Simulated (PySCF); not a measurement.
**[CH3GeO2]− (SMILES O=[C]([O-])[GeH3]): BP86/def2-SVP**

Aim: the vertical ionisation energy of [CH3GeO2]− at BP86/def2-SVP, from 2 runs. The job is set up through a Python script.

The calculation is run with PySCF 2.14.0.

## (1) The molecule

[CH3GeO2]− has 7 atoms, charge -1, and is taken as a singlet. SMILES: `O=[C]([O-])[GeH3]`. Geometry: a GFN2-xTB relaxation, a rough one for these elements and not checked as a minimum.

Bond lengths: O1–C2 1.202 Å, C2–O3 1.202 Å, C2–Ge4 2.236 Å, Ge4–H5 1.574 Å, Ge4–H6 1.574 Å, Ge4–H7 1.573 Å. Angles: O1–C2–O3 138.9°, O1–C2–Ge4 110.7°, O3–C2–Ge4 110.4°, C2–Ge4–H5 124.5°, C2–Ge4–H6 123.3°, C2–Ge4–H7 118.9°, H5–Ge4–H6 95.5°, H5–Ge4–H7 93.3°, H6–Ge4–H7 93.5°.

## (2) The energy at BP86/def2-SVP

geometry.xyz

```xyz
7

O      0.654050    -2.146490    -0.073640
C     -0.041260    -1.405530     0.568380
O     -0.786410    -1.451190     1.510340
Ge     0.057070     0.674020    -0.246050
H      1.304120     1.284010    -0.987510
H     -0.247200     1.954710     0.616970
H     -0.940370     1.090480    -1.388490
```

input.py

```python
from pyscf import gto, dft

system = gto.Mole()
system.atom = 'geometry.xyz'
system.verbose = 3
system.charge = -1
system.basis = 'def2-svp'
system.max_memory = 1860
system.build()

ks = dft.RKS(system, xc='bp86')
ks.conv_tol = 1e-10
ks.grids.level = 7
ks.kernel()
if not ks.converged:
    ks = ks.newton().run(ks.mo_coeff, ks.mo_occ)

etot = ks.e_tot
print(f'total energy: {etot:.8f} hartree')
```

Launch:

```sh
$ OMP_NUM_THREADS=1 python input.py
```

The program printed:

```text
converged SCF energy = -2267.27443336929
total energy: -2267.27443337 hartree
```

It took 41 s on 1 thread of Arm Neoverse V1, shared host; peak memory 0.48 GiB.

## (3) Doublet neutral CH3GeO2

run.py

```python
from pyscf import gto, dft

mol = gto.M(
    atom=[
    ('O', (0.654050, -2.146490, -0.073640)),
    ('C', (-0.041260, -1.405530, 0.568380)),
    ('O', (-0.786410, -1.451190, 1.510340)),
    ('Ge', (0.057070, 0.674020, -0.246050)),
    ('H', (1.304120, 1.284010, -0.987510)),
    ('H', (-0.247200, 1.954710, 0.616970)),
    ('H', (-0.940370, 1.090480, -1.388490)),
],
    verbose=4,
    max_memory=1860,
    basis='def2-svp',
    spin=1,
)

ks = dft.UKS(mol, xc='bp86')
ks.grids.level = 7
ks.conv_tol = 1e-10
ks.kernel()
if not ks.converged:
    ks = ks.newton().run(ks.mo_coeff, ks.mo_occ)

e_final = ks.e_tot
print('E = %.10f Eh' % e_final)
```

Launch:

```sh
$ OMP_NUM_THREADS=1 python run.py
```

The program printed:

```text
PySCF version 2.14.0

[... 114 lines left out ...]
converged SCF energy = -2267.15806277906  <S^2> = 0.75177795  2S+1 = 2.0017772
E = -2267.1580627791 Eh
```

It took 81 s on 1 thread of Arm Neoverse V1, shared host; peak memory 0.49 GiB.

## (4) Outcome

Level: BP86/def2-SVP.

```
                                                                 quantity           value
                                         singlet [CH3GeO2]−: total energy  -2267.27443 Eh
                                          singlet [CH3GeO2]−: HOMO energy         0.01 eV
                                          singlet [CH3GeO2]−: LUMO energy         4.69 eV
singlet [CH3GeO2]−: HOMO–LUMO gap (to an unbound level, set by the basis)         4.68 eV
                                    doublet neutral CH3GeO2: total energy  -2267.15806 Eh
                                   doublet neutral CH3GeO2: dipole moment          1.67 D
              doublet neutral CH3GeO2: HOMO energy (highest over α and β)        -7.17 eV
               doublet neutral CH3GeO2: LUMO energy (lowest over α and β)        -6.36 eV
                                            doublet neutral CH3GeO2: ⟨S²⟩           0.752
                      vertical detachment energy (to the doublet neutral)        3.167 eV
```

**Reading.** The vertical ionisation energy comes to 3.17 eV (306 kJ/mol). −ε(HOMO) before ionisation, -0.01 eV, is 3.18 eV below this ionisation energy. Mulliken charges (singlet [CH3GeO2]−) run from -0.27 on O1 to +0.02 on C2; they depend strongly on the basis. The HOMO (singlet [CH3GeO2]−) lies at positive energy, 0.01 eV, as semi-local functionals often give for anions; only total energies tell whether the electron is bound.
